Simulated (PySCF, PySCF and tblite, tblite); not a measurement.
# C4H9O3S−: a path driven as pyramidal inversion, and NMR exchange

How fast is pyramidal inversion in C4H9O3S− (`[CH2-]S(=O)(=O)CCOC`), and when do the exchanging lines merge?

Programs: PySCF 2.14.0 with density-fitted response routines of our own, and tblite 0.8.0. All values are computed, except where a source is named. Atoms count from 0 throughout.

## 1. The starting structure

17 atoms, charge -1, multiplicity 1; geometry from: force field or distance geometry start.

Bonds of the start (Å): C0–H8 1.08, C0–H9 1.08, C0–S1 1.70, C4–C5 1.51, C4–H10 1.09, C4–H11 1.10, C5–H12 1.11, C5–H13 1.10, C5–O6 1.44, C7–H14 1.09, C7–H15 1.09, C7–H16 1.10, O6–C7 1.42, S1–C4 1.78, S1–O2 1.45, S1–O3 1.45.

## 2. GFN2-xTB relaxation, start minimum

The job: settings as JSON, then the geometry in Å.

```
{"job": {"xc": "GFN2-xTB", "basis": "xTB", "kind": "relax"}, "charge": -1, "multiplicity": 1}
C     -2.836700     0.673300    -0.820800
S     -1.847900    -0.481000    -0.050500
O     -1.612400    -1.582000    -0.962700
O     -2.380500    -0.716500     1.274600
C     -0.313100     0.392400     0.139900
C      0.707900    -0.466700     0.843500
O      1.949900     0.244900     0.976800
C      2.821900     0.062100    -0.128100
H     -3.452500     1.322300    -0.211900
H     -2.962300     0.630000    -1.887800
H     -0.502600     1.311200     0.695600
H      0.028500     0.672500    -0.865500
H      0.359200    -0.687700     1.870600
H      0.873900    -1.429400     0.342300
H      3.086900    -0.988500    -0.229000
H      3.723000     0.638900     0.054700
H      2.349700     0.416400    -1.051600
```

On the command line:

```sh
OMP_NUM_THREADS=1 python ens_run.py task.json out
```

One launch serves the whole session.

Standard output:

```text
step      E/eV     max force
  0    -781.26200    5.123
  1    -781.53534    1.534
  2    -781.59506    0.521
  3    -781.61535    0.387
  4    -781.63045    0.349
  5    -781.64030    0.289
  6    -781.64826    0.278
  7    -781.65861    0.384
  8    -781.67361    0.523
  9    -781.69353    0.623
 10    -781.71816    0.596
 11    -781.75137    0.404
 12    -781.76973    0.432
 13    -781.79132    0.444
 14    -781.80229    0.341
 15    -781.80886    0.244
 16    -781.81104    0.330
 17    -781.81399    0.137
 18    -781.81627    0.089
 19    -781.81874    0.092
 20    -781.82050    0.100
 21    -781.82241    0.104
 22    -781.82471    0.113
 23    -781.82765    0.124
 24    -781.83015    0.118
 25    -781.83216    0.102
 26    -781.83420    0.100
 27    -781.83638    0.104
 28    -781.83800    0.103
 29    -781.83889    0.065
 30    -781.83950    0.059
 31    -781.84027    0.071
 32    -781.84127    0.084
 33    -781.84225    0.085
 34    -781.84304    0.079
 35    -781.84375    0.072
 36    -781.84452    0.078
 37    -781.84529    0.075
 38    -781.84590    0.066
 39    -781.84636    0.052
 40    -781.84678    0.051
 41    -781.84722    0.051
 42    -781.84764    0.055
 43    -781.84806    0.058
 44    -781.84856    0.059
 45    -781.84921    0.079
 46    -781.84995    0.072
 47    -781.85065    0.059
 48    -781.85127    0.066
 49    -781.85194    0.073
 50    -781.85276    0.082
 51    -781.85374    0.082
 52    -781.85477    0.062
 53    -781.85570    0.066
 54    -781.85638    0.071
 55    -781.85677    0.046
 56    -781.85695    0.048
 57    -781.85698    0.041
 58    -781.85715    0.028
 59    -781.85725    0.021
 60    -781.85740    0.028
 61    -781.85751    0.029
 62    -781.85765    0.027
 63    -781.85779    0.033
 64    -781.85796    0.037
 65    -781.85815    0.036
 66    -781.85831    0.028
 67    -781.85844    0.029
 68    -781.85856    0.032
 69    -781.85871    0.035
 70    -781.85885    0.029
 71    -781.85896    0.025
 72    -781.85907    0.029
 73    -781.85921    0.033
 74    -781.85946    0.050
 75    -781.85983    0.055
 76    -781.86027    0.053
 77    -781.86065    0.044
 78    -781.86092    0.039
 79    -781.86115    0.036
 80    -781.86133    0.034
 81    -781.86138    0.052
 82    -781.86156    0.025
 83    -781.86164    0.024
 84    -781.86175    0.025
 85    -781.86184    0.022
 86    -781.86192    0.021
 87    -781.86196    0.015
 88    -781.86198    0.010
 89    -781.86200    0.009
 90    -781.86202    0.009
 91    -781.86203    0.009
 92    -781.86205    0.007
 93    -781.86206    0.007
 94    -781.86207    0.007
 95    -781.86208    0.006
 96    -781.86208    0.007
 97    -781.86210    0.008
 98    -781.86211    0.011
 99    -781.86213    0.012
100    -781.86215    0.011
101    -781.86218    0.011
102    -781.86220    0.011
103    -781.86222    0.012
104    -781.86225    0.016
105    -781.86229    0.016
106    -781.86235    0.020
107    -781.86242    0.023
108    -781.86249    0.019
109    -781.86256    0.020
110    -781.86261    0.015
111    -781.86266    0.013
112    -781.86268    0.011
113    -781.86270    0.009
114    -781.86272    0.007
115    -781.86273    0.007
116    -781.86274    0.007
117    -781.86274    0.008
118    -781.86275    0.007
119    -781.86275    0.005
120    -781.86276    0.005
121    -781.86276    0.004
122    -781.86276    0.004
123    -781.86277    0.004
124    -781.86277    0.003
```

Hardware: 1 thread of Intel Xeon at 2.50GHz, shared host.

Gain 0.601 eV; displacement 0.29 Å root mean square.

## 3. Relaxed scan, inversion

The job: settings as JSON, then the geometry in Å.

```
{"job": {"xc": "GFN2-xTB", "basis": "xTB", "coordinate": [["t", [9, 1, 8, 0], 0.3333333333333333], ["t", [1, 8, 9, 0], 0.3333333333333333], ["t", [8, 9, 1, 0], 0.3333333333333333]], "kind": "drive"}, "charge": -1, "multiplicity": 1}
C     -2.783889     0.776162    -0.934668
S     -1.842335    -0.362830    -0.069090
O     -1.458130    -1.562994    -0.829493
O     -2.227724    -0.596682     1.331239
C     -0.203517     0.512648     0.111360
C      0.692176    -0.440504     0.857892
O      2.039823    -0.019126     1.071541
C      2.794948     0.044438    -0.104788
H     -3.625129     1.042510    -0.298617
H     -3.138299     0.277614    -1.833918
H     -0.380531     1.438859     0.649736
H      0.131160     0.714565    -0.902144
H      0.278798    -0.599277     1.855757
H      0.685013    -1.398473     0.319748
H      2.741831    -0.900751    -0.662048
H      3.827986     0.232036     0.193126
H      2.460821     0.853835    -0.765542
```

Standard output:

```text
point  coordinate     E/eV
  0    -29.000     -781.82924
  1    -19.500     -781.76744
  2     -9.700     -781.72529
  3      0.300     -781.72562
  4     10.200     -781.76998
  5     19.800     -781.84450
  6     29.100     -781.92231
  7     37.600     -781.96146
```

The highest point is number 2, 2.4 kcal/mol above the first.

## 4. Nudged elastic band, leg 1

The job, as its differences from that of step 3:

```diff
@@ -1,2 +1,2 @@
-{"job": {"xc": "GFN2-xTB", "basis": "xTB", "coordinate": [["t", [9, 1, 8, 0], 0.3333333333333333], ["t", [1, 8, 9, 0], 0.3333333333333333], ["t", [8, 9, 1, 0], 0.3333333333333333]], "kind": "drive"}, "charge": -1, "multiplicity": 1}
+{"job": {"xc": "GFN2-xTB", "basis": "xTB", "kind": "neb"}, "charge": -1, "multiplicity": 1}
 C     -2.783889     0.776162    -0.934668
```

Standard output:

```text
image   E - E0 / eV
  0       0.0000
  1       0.0718
  2       0.1437
  3       0.0718
  4      -0.0560
  5      -0.0960
  6      -0.1003
```

The highest point is number 2, 3.3 kcal/mol above the first.

## 5. Saddle search, leg 1

The job: settings as JSON, then the geometry in Å.

```
{"job": {"xc": "GFN2-xTB", "basis": "xTB", "kind": "saddle"}, "charge": -1, "multiplicity": 1}
C     -2.933758     0.548381    -0.867570
S     -1.855765    -0.399660    -0.055553
O     -1.444562    -1.584682    -0.819197
O     -2.205674    -0.613799     1.353386
C     -0.201412     0.515341     0.102724
C      0.691789    -0.433965     0.853187
O      2.042171    -0.017449     1.076986
C      2.793392     0.046148    -0.099993
H     -3.571975     1.179165    -0.295687
H     -3.058017     0.392708    -1.912608
H     -0.370696     1.445123     0.639959
H      0.134812     0.712852    -0.912386
H      0.272193    -0.588754     1.848030
H      0.692073    -1.391106     0.313993
H      2.736012    -0.898654    -0.658196
H      3.828259     0.233542     0.190735
H      2.451156     0.854809    -0.757808
```

Standard output:

```text
step      E/eV     max force
  0    -781.71905   0.0385
  1    -781.72064   0.0354
  2    -781.72065   0.0081
  3    -781.72066   0.0014
lowest wavenumbers (cm-1): -616.2 43.4 63.8 115.9 127.6 195.5
```

Hardware: 1 thread of Intel Xeon at 2.50GHz, shared host.

Point group C1; 1 imaginary mode, 616i cm⁻¹, carried by H9, H8, C0. Steps downhill from it reached both ends.

## 6. Shieldings, start: PBE0/pcSseg-1

The job: settings as JSON, then the geometry in Å.

```
{"job": {"kind": "nmr", "xc": "PBE0", "basis": "pcSseg-1", "pop": false}, "charge": -1, "multiplicity": 1}
C     -2.783889     0.776162    -0.934668
S     -1.842335    -0.362830    -0.069090
O     -1.458130    -1.562994    -0.829493
O     -2.227724    -0.596682     1.331239
C     -0.203517     0.512648     0.111360
C      0.692176    -0.440504     0.857892
O      2.039823    -0.019126     1.071541
C      2.794948     0.044438    -0.104788
H     -3.625129     1.042510    -0.298617
H     -3.138299     0.277614    -1.833918
H     -0.380531     1.438859     0.649736
H      0.131160     0.714565    -0.902144
H      0.278798    -0.599277     1.855757
H      0.685013    -1.398473     0.319748
H      2.741831    -0.900751    -0.662048
H      3.827986     0.232036     0.193126
H      2.460821     0.853835    -0.765542
```

Standard output:

```text
coarse grid: 14808 points
cycle   1  E = -780.6323540364  dE =  1.538e+00  |g| = 1.234e+00  |ddm| = 3.794e+00
cycle   2  E = -780.1726034202  dE =  4.598e-01  |g| = 2.021e+00  |ddm| = 2.851e+00
cycle   3  E = -780.9024065382  dE = -7.298e-01  |g| = 2.456e-01  |ddm| = 1.948e+00
cycle   4  E = -780.9161688397  dE = -1.376e-02  |g| = 7.187e-02  |ddm| = 3.132e-01
cycle   5  E = -780.9172316065  dE = -1.063e-03  |g| = 2.664e-02  |ddm| = 8.768e-02
cycle   6  E = -780.9173870853  dE = -1.555e-04  |g| = 5.356e-03  |ddm| = 3.209e-02
cycle   7  E = -780.9173917134  dE = -4.628e-06  |g| = 2.253e-03  |ddm| = 5.554e-03
final grid: 138552 points
cycle   8  E = -780.9993686044  dE = -1.614e-05  |g| = 1.678e-02  |ddm| = 2.965e-02
cycle   9  E = -780.9992857873  dE =  8.282e-05  |g| = 2.651e-02  |ddm| = 3.295e-02
cycle  10  E = -780.9994223078  dE = -1.365e-04  |g| = 2.628e-03  |ddm| = 2.185e-02
cycle  11  E = -780.9994236052  dE = -1.297e-06  |g| = 3.453e-04  |ddm| = 2.127e-03
cycle  12  E = -780.9994236222  dE = -1.699e-08  |g| = 1.869e-04  |ddm| = 4.603e-04
cycle  13  E = -780.9994236285  dE = -6.280e-09  |g| = 4.972e-05  |ddm| = 1.849e-04
cycle  14  E = -780.9994236289  dE = -3.945e-10  |g| = 2.109e-05  |ddm| = 5.249e-05
converged SCF energy = -780.9994236289

GIAO shielding tensors (ppm)
atom      isotropic    diamagn.    paramagn.     s11        s22        s33       span
  0 C      149.524     251.082    -101.557    104.990    117.997    225.585    120.595
  1 S      141.757    1051.452    -909.695     48.201    154.634    222.435    174.234
  2 O      121.114     405.606    -284.493     90.095    104.189    169.057     78.963
  3 O      112.167     403.946    -291.779     85.231    102.878    148.393     63.162
  4 C      119.269     258.256    -138.987     89.003    104.117    164.686     75.682
  5 C      110.941     249.684    -138.743     75.827     88.999    167.998     92.172
  6 O      322.912     395.493     -72.582    286.728    316.297    365.711     78.984
  7 C      128.891     244.992    -116.102     94.219    110.814    181.639     87.420
  8 H       30.412      28.970       1.442     26.673     27.819     36.744     10.071
  9 H       30.254      29.502       0.752     26.589     27.659     36.516      9.927
 10 H       29.359      34.749      -5.390     27.083     29.921     31.074      3.990
 11 H       28.886      35.786      -6.900     25.407     29.678     31.573      6.166
 12 H       27.453      32.661      -5.208     22.410     27.815     32.134      9.724
 13 H       27.925      33.804      -5.878     23.088     27.802     32.886      9.797
 14 H       28.911      30.312      -1.401     26.081     26.285     34.367      8.286
 15 H       28.387      28.669      -0.282     24.382     26.132     34.646     10.264
 16 H       28.111      31.083      -2.973     24.020     26.922     33.390      9.370
```

It took 1.9 min on 1 thread of Intel Xeon at 2.50GHz, shared host; peak memory 0.85 GiB.

Key values: HOMO -0.76 eV, LUMO 4.70 eV.

## 7. Shieldings, saddle of leg 1: PBE0/pcSseg-1

The job: settings as JSON, then the geometry in Å.

```
{"job": {"kind": "nmr", "xc": "PBE0", "basis": "pcSseg-1", "pop": false}, "charge": -1, "multiplicity": 1}
C     -2.941254     0.554744    -0.856978
S     -1.864233    -0.401842    -0.053596
O     -1.462807    -1.589834    -0.818279
O     -2.209882    -0.612027     1.356369
C     -0.205558     0.501927     0.094079
C      0.691410    -0.438333     0.850654
O      2.037941    -0.005791     1.071258
C      2.801073     0.051998    -0.098943
H     -3.593848     1.169647    -0.284629
H     -3.036447     0.433284    -1.909630
H     -0.372687     1.438072     0.620371
H      0.129222     0.686220    -0.923944
H      0.273901    -0.591921     1.847419
H      0.696279    -1.400498     0.320755
H      2.759918    -0.898940    -0.647840
H      3.830679     0.250960     0.204029
H      2.466294     0.852331    -0.771095
```

Standard output:

```text
coarse grid: 14808 points
cycle   1  E = -780.6314865975  dE =  1.606e+00  |g| = 1.237e+00  |ddm| = 3.840e+00
cycle   2  E = -780.1797880766  dE =  4.517e-01  |g| = 2.010e+00  |ddm| = 2.870e+00
cycle   3  E = -780.9035860444  dE = -7.238e-01  |g| = 2.457e-01  |ddm| = 2.014e+00
cycle   4  E = -780.9173233175  dE = -1.374e-02  |g| = 6.394e-02  |ddm| = 2.767e-01
cycle   5  E = -780.9181377732  dE = -8.145e-04  |g| = 2.450e-02  |ddm| = 6.968e-02
cycle   6  E = -780.9182631701  dE = -1.254e-04  |g| = 5.321e-03  |ddm| = 2.849e-02
cycle   7  E = -780.9182679735  dE = -4.803e-06  |g| = 1.809e-03  |ddm| = 5.088e-03
final grid: 138552 points
cycle   8  E = -781.0003048127  dE = -2.031e-05  |g| = 1.640e-02  |ddm| = 2.980e-02
cycle   9  E = -781.0002321759  dE =  7.264e-05  |g| = 2.538e-02  |ddm| = 3.088e-02
cycle  10  E = -781.0003560229  dE = -1.238e-04  |g| = 2.498e-03  |ddm| = 2.022e-02
cycle  11  E = -781.0003571850  dE = -1.162e-06  |g| = 3.046e-04  |ddm| = 2.012e-03
cycle  12  E = -781.0003571979  dE = -1.296e-08  |g| = 1.744e-04  |ddm| = 4.153e-04
cycle  13  E = -781.0003572034  dE = -5.437e-09  |g| = 4.424e-05  |ddm| = 1.737e-04
cycle  14  E = -781.0003572037  dE = -3.326e-10  |g| = 1.836e-05  |ddm| = 4.942e-05
converged SCF energy = -781.0003572037

GIAO shielding tensors (ppm)
atom      isotropic    diamagn.    paramagn.     s11        s22        s33       span
  0 C      159.289     256.893     -97.604    124.103    128.614    225.149    101.046
  1 S      173.714    1050.642    -876.927     66.300    198.094    256.749    190.449
  2 O      124.503     405.226    -280.723     83.889    124.582    165.036     81.146
  3 O      124.224     403.434    -279.210     89.569    125.477    157.625     68.057
  4 C      118.205     258.037    -139.833     85.144    103.028    166.442     81.298
  5 C      110.054     249.517    -139.463     74.418     88.375    167.368     92.950
  6 O      318.009     395.936     -77.927    277.233    313.243    363.550     86.317
  7 C      129.137     244.897    -115.760     94.467    111.394    181.550     87.084
  8 H       30.581      31.183      -0.602     26.618     27.663     37.462     10.844
  9 H       30.564      31.952      -1.388     26.616     27.682     37.393     10.776
 10 H       29.618      35.063      -5.445     27.666     29.851     31.337      3.670
 11 H       29.077      36.125      -7.048     26.003     29.787     31.443      5.440
 12 H       27.320      32.676      -5.356     22.113     27.645     32.200     10.087
 13 H       27.841      33.757      -5.915     22.886     27.834     32.804      9.918
 14 H       28.928      30.308      -1.380     26.033     26.339     34.412      8.379
 15 H       28.414      28.733      -0.319     24.438     26.174     34.629     10.191
 16 H       28.137      31.196      -3.059     24.046     26.946     33.419      9.373
```

Run time: 1.8 min. Hardware: 1 thread of Intel Xeon at 2.50GHz, shared host; peak memory 0.88 GiB.

Key values: HOMO -0.53 eV, LUMO 4.72 eV.

## 8. Shieldings, end: PBE0/pcSseg-1

The job: settings as JSON, then the geometry in Å.

```
{"job": {"kind": "nmr", "xc": "PBE0", "basis": "pcSseg-1", "pop": false}, "charge": -1, "multiplicity": 1}
C     -3.142680     0.351963    -0.850654
S     -1.883824    -0.455616    -0.045110
O     -1.473389    -1.650948    -0.784952
O     -2.223211    -0.688976     1.358292
C     -0.239242     0.501770     0.081591
C      0.666261    -0.417645     0.849901
O      2.007273     0.033835     1.059952
C      2.771048     0.073387    -0.111024
H     -3.319526     1.272508    -0.295567
H     -2.771434     0.577251    -1.850061
H     -0.427128     1.440365     0.596332
H      0.088395     0.673536    -0.940853
H      0.251168    -0.560645     1.849153
H      0.678663    -1.387359     0.334241
H      2.730247    -0.885909    -0.644537
H      3.800272     0.277543     0.189185
H      2.437149     0.863365    -0.796004
```

Standard output:

```text
coarse grid: 14808 points
cycle   1  E = -780.6200890807  dE =  1.562e+00  |g| = 1.251e+00  |ddm| = 3.783e+00
cycle   2  E = -780.0832726511  dE =  5.368e-01  |g| = 2.118e+00  |ddm| = 3.118e+00
cycle   3  E = -780.9029198109  dE = -8.196e-01  |g| = 2.342e-01  |ddm| = 2.226e+00
cycle   4  E = -780.9153077387  dE = -1.239e-02  |g| = 7.046e-02  |ddm| = 2.883e-01
cycle   5  E = -780.9163261927  dE = -1.018e-03  |g| = 2.367e-02  |ddm| = 6.924e-02
cycle   6  E = -780.9164349783  dE = -1.088e-04  |g| = 6.310e-03  |ddm| = 2.805e-02
cycle   7  E = -780.9164421328  dE = -7.154e-06  |g| = 1.777e-03  |ddm| = 6.185e-03
final grid: 138552 points
cycle   8  E = -780.9981903061  dE = -2.126e-05  |g| = 1.584e-02  |ddm| = 3.049e-02
cycle   9  E = -780.9981253915  dE =  6.491e-05  |g| = 2.423e-02  |ddm| = 2.961e-02
cycle  10  E = -780.9982383338  dE = -1.129e-04  |g| = 2.369e-03  |ddm| = 1.912e-02
cycle  11  E = -780.9982393928  dE = -1.059e-06  |g| = 2.870e-04  |ddm| = 1.992e-03
cycle  12  E = -780.9982394043  dE = -1.144e-08  |g| = 1.717e-04  |ddm| = 4.063e-04
cycle  13  E = -780.9982394096  dE = -5.335e-09  |g| = 4.214e-05  |ddm| = 1.720e-04
cycle  14  E = -780.9982394099  dE = -2.942e-10  |g| = 1.803e-05  |ddm| = 4.786e-05
converged SCF energy = -780.9982394099

GIAO shielding tensors (ppm)
atom      isotropic    diamagn.    paramagn.     s11        s22        s33       span
  0 C      144.220     262.600    -118.380    100.254    126.421    205.984    105.731
  1 S      154.518    1051.353    -896.835     41.908    180.864    240.783    198.875
  2 O      125.622     404.652    -279.030     80.537    120.634    175.695     95.159
  3 O      126.599     402.781    -276.182     87.450    121.148    171.198     83.748
  4 C      122.172     258.456    -136.284     91.952    105.483    169.081     77.129
  5 C      110.898     249.159    -138.261     75.051     88.598    169.044     93.993
  6 O      319.773     395.869     -76.095    280.816    314.112    364.392     83.576
  7 C      129.127     245.018    -115.892     94.461    111.182    181.737     87.276
  8 H       30.658      32.767      -2.109     27.295     28.253     36.426      9.131
  9 H       30.684      33.454      -2.770     27.230     28.392     36.428      9.198
 10 H       29.834      35.130      -5.295     27.760     29.851     31.893      4.132
 11 H       29.286      36.219      -6.932     26.193     30.196     31.470      5.277
 12 H       27.223      32.531      -5.307     21.929     27.639     32.102     10.174
 13 H       27.716      33.596      -5.879     22.706     27.790     32.654      9.948
 14 H       28.913      30.302      -1.389     26.002     26.303     34.435      8.433
 15 H       28.395      28.730      -0.335     24.419     26.155     34.612     10.192
 16 H       28.214      31.237      -3.023     24.125     26.957     33.560      9.435
```

It took 1.7 min on 1 thread of Intel Xeon at 2.50GHz, shared host; peak memory 0.85 GiB.

Key values: HOMO -0.92 eV, LUMO 4.57 eV.

[end of part 1 of 2]
